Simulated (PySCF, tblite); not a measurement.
**C2H3F2OSe radical: geometry, infrared bands and EPR parameters**

Wanted: the infrared bands and EPR parameters of C2H3F2OSe radical (`[CH2][Se@@](=O)C(F)F`), by calculation.

Computed with tblite 0.8.0 and PySCF 2.14.0, with density-fitted response routines of our own, on a single molecule in the gas phase. Atoms are numbered from 0 throughout.

## (1) The starting structure

9 atoms, charge 0, multiplicity 2; geometry from: force field or distance geometry start.

Bonds of the start (Å): C0–Se1 1.95, Se1–O2 1.64, Se1–C3 1.95, C3–F4 1.39, C3–F5 1.37, C0–H6 1.11, C0–H7 1.10, C3–H8 1.11.

## (2) Geometry optimisation with GFN2-xTB

What the job is given:

```
{"job": {"kind": "relax", "xc": "GFN2-xTB", "basis": "xTB"}, "charge": 0, "multiplicity": 2}
C     -1.700700     0.050900    -0.011700
Se    -0.230200     0.279600    -1.267700
O     -0.037200     1.849300    -0.818800
C      1.093400    -0.283100     0.056000
F      0.973500    -1.652100     0.286200
F      2.356900    -0.016800    -0.413900
H     -1.501600     0.558200     0.954000
H     -1.890600    -1.021600     0.163900
H      0.950000     0.241500     1.026700
```

Launch:

```bash
$ OMP_NUM_THREADS=1 python probes_run.py task.json out
```

This one command runs all jobs of the session in turn.

Log:

```text
step      E/eV     max force
  0    -608.28997    3.059
  1    -608.57358    1.617
  2    -608.73988    1.541
  3    -608.83262    0.943
  4    -608.90686    0.691
  5    -608.93205    0.590
  6    -608.95473    0.404
  7    -608.96828    0.355
  8    -608.98678    0.539
  9    -609.00503    0.665
 10    -609.02722    0.613
 11    -609.04996    0.479
 12    -609.06913    0.489
 13    -609.08522    0.535
 14    -609.10079    0.476
 15    -609.10347    0.682
 16    -609.12079    0.294
 17    -609.12887    0.327
 18    -609.14032    0.238
 19    -609.14550    0.249
 20    -609.15474    0.317
 21    -609.16341    0.339
 22    -609.17540    0.342
 23    -609.18386    0.255
 24    -609.18875    0.204
 25    -609.19235    0.176
 26    -609.19678    0.228
 27    -609.20149    0.267
 28    -609.20495    0.200
 29    -609.20687    0.115
 30    -609.20843    0.151
 31    -609.20986    0.125
 32    -609.21083    0.083
 33    -609.21141    0.077
 34    -609.21190    0.080
 35    -609.21260    0.120
 36    -609.21373    0.128
 37    -609.21501    0.091
 38    -609.21552    0.068
 39    -609.21592    0.058
 40    -609.21628    0.058
 41    -609.21662    0.046
 42    -609.21690    0.050
 43    -609.21721    0.059
 44    -609.21775    0.098
 45    -609.21884    0.150
 46    -609.22065    0.176
 47    -609.22241    0.134
 48    -609.22325    0.061
 49    -609.22355    0.047
 50    -609.22377    0.045
 51    -609.22407    0.068
 52    -609.22443    0.063
 53    -609.22479    0.050
 54    -609.22495    0.028
 55    -609.22501    0.022
 56    -609.22505    0.018
 57    -609.22510    0.018
 58    -609.22514    0.023
 59    -609.22518    0.023
 60    -609.22523    0.018
 61    -609.22527    0.020
 62    -609.22535    0.029
 63    -609.22548    0.053
 64    -609.22573    0.074
 65    -609.22606    0.071
 66    -609.22633    0.039
 67    -609.22647    0.037
 68    -609.22656    0.033
 69    -609.22666    0.036
 70    -609.22679    0.038
 71    -609.22693    0.034
 72    -609.22705    0.032
 73    -609.22717    0.038
 74    -609.22731    0.032
 75    -609.22743    0.028
 76    -609.22747    0.021
 77    -609.22750    0.011
 78    -609.22751    0.005
```

Along the way: (not every step is listed)

| step | energy from step 0 (eV) | largest force (eV/Å) |
| --- | --- | --- |
| 0 | 0.0000 | 3.0591 |
| 1 | -0.2836 | 1.6169 |
| 2 | -0.4499 | 1.5408 |
| 3 | -0.5426 | 0.9429 |
| 4 | -0.6169 | 0.6908 |
| 5 | -0.6421 | 0.5901 |
| 6 | -0.6648 | 0.4045 |
| 7 | -0.6783 | 0.3553 |
| 8 | -0.6968 | 0.5387 |
| 14 | -0.8108 | 0.4755 |
| 20 | -0.8648 | 0.3169 |
| 26 | -0.9068 | 0.2275 |
| 32 | -0.9209 | 0.0834 |
| 38 | -0.9255 | 0.0684 |
| 44 | -0.9278 | 0.0984 |
| 50 | -0.9338 | 0.0453 |
| 56 | -0.9351 | 0.0175 |
| 62 | -0.9354 | 0.0293 |
| 68 | -0.9366 | 0.0329 |
| 73 | -0.9372 | 0.0380 |
| 74 | -0.9373 | 0.0321 |
| 75 | -0.9375 | 0.0282 |
| 76 | -0.9375 | 0.0205 |
| 77 | -0.9375 | 0.0108 |
| 78 | -0.9375 | 0.0055 |

Close pairs (by a distance rule), those that changed most:

| bond | before (Å) | after (Å) | change (Å) |
| --- | --- | --- | --- |
| Se1–C3 | 1.955 | 2.078 | +0.123 |
| C0–Se1 | 1.947 | 1.843 | -0.104 |
| C3–F4 | 1.393 | 1.333 | -0.060 |
| Se1–O2 | 1.644 | 1.591 | -0.053 |
| C3–F5 | 1.374 | 1.335 | -0.040 |
| C0–H6 | 1.109 | 1.079 | -0.030 |
| C0–H7 | 1.103 | 1.076 | -0.027 |
| C3–H8 | 1.113 | 1.101 | -0.011 |

The next job starts from the end point, and lists it.

## (3) Vibrational analysis with GFN2-xTB

What the job is given:

```
{"job": {"kind": "ir", "xc": "GFN2-xTB", "basis": "xTB"}, "charge": 0, "multiplicity": 2}
C     -1.621252    -0.092095     0.178981
Se    -0.273731     0.489521    -0.935997
O     -0.074044     2.038956    -0.634761
C      1.324689    -0.341558     0.098673
F      1.053463    -1.585750     0.492818
F      2.366309    -0.384362    -0.734487
H     -2.311593     0.663162     0.520900
H     -1.998881    -1.088121     0.028053
H      1.548602     0.306240     0.960639
```

Log:

```text
mode    cm-1     km/mol
  1      41.3      5.98
  2     120.5      3.90
  3     175.6     12.54
  4     209.0      2.96
  5     231.5      8.57
  6     261.2      8.83
  7     326.9     20.67
  8     493.1     13.76
  9     512.5     16.32
 10     597.8     99.88
 11     648.0      3.99
 12     795.5     18.17
 13     862.5    171.63
 14    1078.3    212.56
 15    1090.2    150.55
 16    1094.2    160.92
 17    1214.6     16.47
 18    1294.4      2.54
 19    2864.1      7.02
 20    3063.6      3.89
 21    3130.8      0.77
```

The strongest bands and the atoms that carry them (share of the mass-weighted mode):

| cm⁻¹ | km/mol | atoms |
| --- | --- | --- |
| 327 | 20.7 | O2 25 %, H6 24 %, H7 24 %, C0 16 % |
| 598 | 99.9 | H7 30 %, H6 30 %, C0 21 %, C3 11 % |
| 796 | 18.2 | H6 41 %, H7 38 %, C0 18 % |
| 862 | 171.6 | O2 84 %, Se1 15 % |
| 1078 | 212.6 | H8 58 %, C3 32 % |
| 1090 | 150.6 | C3 46 %, F5 27 %, H8 23 % |
| 1094 | 160.9 | C3 50 %, F4 35 %, H8 10 % |
| 1215 | 16.5 | H8 84 %, C3 14 % |

## (4) g tensor and hyperfine couplings: B3LYP/def2-TZVP-core+pcH-1

Settings changed since step 3:

```diff
@@ -1,2 +1,2 @@
-{"job": {"kind": "ir", "xc": "GFN2-xTB", "basis": "xTB"}, "charge": 0, "multiplicity": 2}
+{"job": {"kind": "epr", "basis": "pcH-1"}, "charge": 0, "multiplicity": 2}
 C     -1.621252    -0.092095     0.178981
```

Level: UKS B3LYP, def2-TZVP-core on Se, pcH-1 on C F H O, non-relativistic, mean-field spin-orbit, GIAO.

Log:

```text
UKS, coarse grid
  cycle   1  E = -2754.07265461  |g| = 1.73e+00
  cycle   2  E = -2750.34203094  |g| = 2.81e+00
  cycle   3  E = -2753.70257837  |g| = 1.30e+00
  cycle   4  E = -2754.37404990  |g| = 3.04e-01
  cycle   5  E = -2754.38426913  |g| = 2.47e-01
  cycle   6  E = -2754.41153570  |g| = 4.76e-02
  cycle   7  E = -2754.41245436  |g| = 2.18e-02
  cycle   8  E = -2754.41265447  |g| = 4.29e-03
  cycle   9  E = -2754.41266958  |g| = 1.94e-03
  cycle  10  E = -2754.41267156  |g| = 8.29e-04
UKS, final grid
  cycle   1  E = -2754.41270480  |g| = 9.53e-04
  cycle   2  E = -2754.41270422  |g| = 1.56e-03
  cycle   3  E = -2754.41270528  |g| = 1.76e-04
  cycle   4  E = -2754.41270530  |g| = 1.20e-04
  cycle   5  E = -2754.41270531  |g| = 5.55e-05
  cycle   6  E = -2754.41270531  |g| = 2.06e-05
E = -2754.41270531 Eh   <S^2> = 0.7588 (exact 0.7500)
g shifts (ppm)      1          2          3
  rmc          -157       -157       -157
  gc             27         29         15
  oz_so       -5710       -465       6913
  total       -5839       -592       6773
hyperfine (MHz)  atom isotope    a_iso     a_fc   dipolar eigenvalues
    0   13C     118.10     117.80    -71.64    -71.06    142.70
    1  77Se     158.59     158.98    -66.51    -10.53     77.04
    2   17O       0.51       0.46    -10.64      0.67      9.97
    3   13C     112.12     112.14    -13.47    -12.73     26.20
    4   19F       8.99       8.21    -25.83    -14.03     39.86
    5   19F      11.86      12.04    -31.12    -26.31     57.44
    6    1H     -52.81     -52.95    -33.60     -1.94     35.53
    7    1H     -44.43     -44.51    -33.35     -2.27     35.62
    8    1H      11.69      11.66     -5.32     -0.80      6.12
```

Run time: 1.8 min. Hardware: 1 thread of Arm Neoverse V2, shared host; peak memory 1 GiB.

Principal g values 1.99648, 2.00173, 2.00909; g(iso) = 2.00243, against 2.00232 for a free electron.

Hyperfine couplings; where a row names several nuclei, a(iso) is their mean (it holds for fast rotation or exchange) and the dipolar term the largest among them:

| nuclei | isotope | a(iso) (MHz) | a(iso) (G, at g = 2.0023) | largest dipolar term (MHz) |
| --- | --- | --- | --- | --- |
| Se1 | 77Se | 158.6 | 56.6 | 77.0 |
| C0 | 13C | 118.1 | 42.1 | 142.7 |
| C3 | 13C | 112.1 | 40.0 | 26.2 |
| H6, H7 | 1H | -48.6 | -17.3 | 35.6 |
| F5 | 19F | 11.9 | 4.2 | 57.4 |
| H8 | 1H | 11.7 | 4.2 | 6.1 |
| F4 | 19F | 9.0 | 3.2 | 39.9 |
| O2 | 17O | 0.5 | 0.2 | -10.6 |

Mulliken spin populations:

| atom | value (e) |
| --- | --- |
| C0 | 0.94 |
| Se1 | 0.00 |
| O2 | 0.00 |
| C3 | 0.11 |
| F4 | 0.01 |
| F5 | 0.01 |
| H6 | -0.04 |
| H7 | -0.03 |
| H8 | 0.01 |

In first order the couplings over 0.8 MHz of 1H, 19F give 24 distinct lines over 46.3 G, if the averaged nuclei exchange fast; the same motion can average rows kept apart here too.

Orbitals, density, ELF and potential are computed afterwards from the orbital file.

ELF in a plane through or near 4 of the atoms.

Values, 10 rows by 14 columns:
```
0.00 0.00 0.00 0.00 0.00 0.00 0.00 0.00 0.00 0.00 0.00 0.00 0.00 0.00
0.00 0.00 0.00 0.00 0.00 0.00 0.05 0.12 0.08 0.01 0.00 0.00 0.00 0.00
0.00 0.00 0.00 0.00 0.00 0.16 0.65 0.82 0.75 0.30 0.01 0.00 0.00 0.00
0.00 0.00 0.00 0.01 0.00 0.07 0.66 0.54 0.79 0.23 0.00 0.01 0.00 0.00
0.00 0.00 0.17 0.62 0.31 0.31 0.43 0.29 0.40 0.32 0.86 0.72 0.03 0.00
0.00 0.00 0.23 0.61 0.50 0.48 0.69 0.36 0.82 0.88 0.80 0.56 0.04 0.00
0.00 0.00 0.00 0.01 0.33 0.59 0.57 0.03 0.64 0.95 0.81 0.09 0.01 0.00
0.00 0.00 0.00 0.04 0.49 0.75 0.55 0.01 0.14 0.77 0.59 0.03 0.00 0.00
0.00 0.00 0.00 0.00 0.00 0.01 0.00 0.00 0.00 0.00 0.00 0.00 0.00 0.00
0.00 0.00 0.00 0.00 0.00 0.00 0.00 0.00 0.00 0.00 0.00 0.00 0.00 0.00
```
The map spans 10.0 Å across and 9.4 Å up, centred on the molecule. Atoms in the plane (x, y in Å): C0 (1.6, -0.3), O2 (0.3, 2.1), C3 (-1.4, -0.2), F4 (-1.2, -1.5).

On the surface of density 0.002 e/bohr³ the electrostatic potential runs from -1.84 V near O2 to 1.53 V near H7.

The spin density lies nearest to C0 58 %; Se1 10 %; C3 9 %; H6, H7 about 8 % each.

## (5) Results

| quantity | value |
| --- | --- |
| strongest single infrared mode (GFN2-xTB) | 1078 cm⁻¹, 213 km/mol |
| zero-point energy (GFN2-xTB) | 28.7 kcal/mol |
| g(iso) (B3LYP) | 2.00243 |
| ⟨S²⟩ | 0.759 (exact 0.75) |
| largest a(iso) (averaged by class) | 77Se on Se1, 158.6 MHz |
| potential on the surface of density 0.002 e/bohr³, 1st and 99th percentile | -1.84 V and 1.53 V |

Over 78 steps the energy fell by 0.938 eV; of the close pairs, Se1–C3 changed most, 1.955 to 2.078 Å. No mode is imaginary among the 21: a minimum at this level. The strongest single mode, at 1078 cm⁻¹, moves mainly H8 and C3. GFN2-xTB is a fitted tight-binding method: band positions and strengths are rough. Its intensities can rank the bands wrongly. C0 carries the largest spin population, 0.94 e. The isotropic g lies 0.1 ppt above the free-electron value. The hyperfine terms hold no scalar relativity, which the heavier nuclei need. These values are for one conformer; the search (at its own cheap level) found 1 more, at 1.10 kcal/mol, and measured spectra average over such forms.
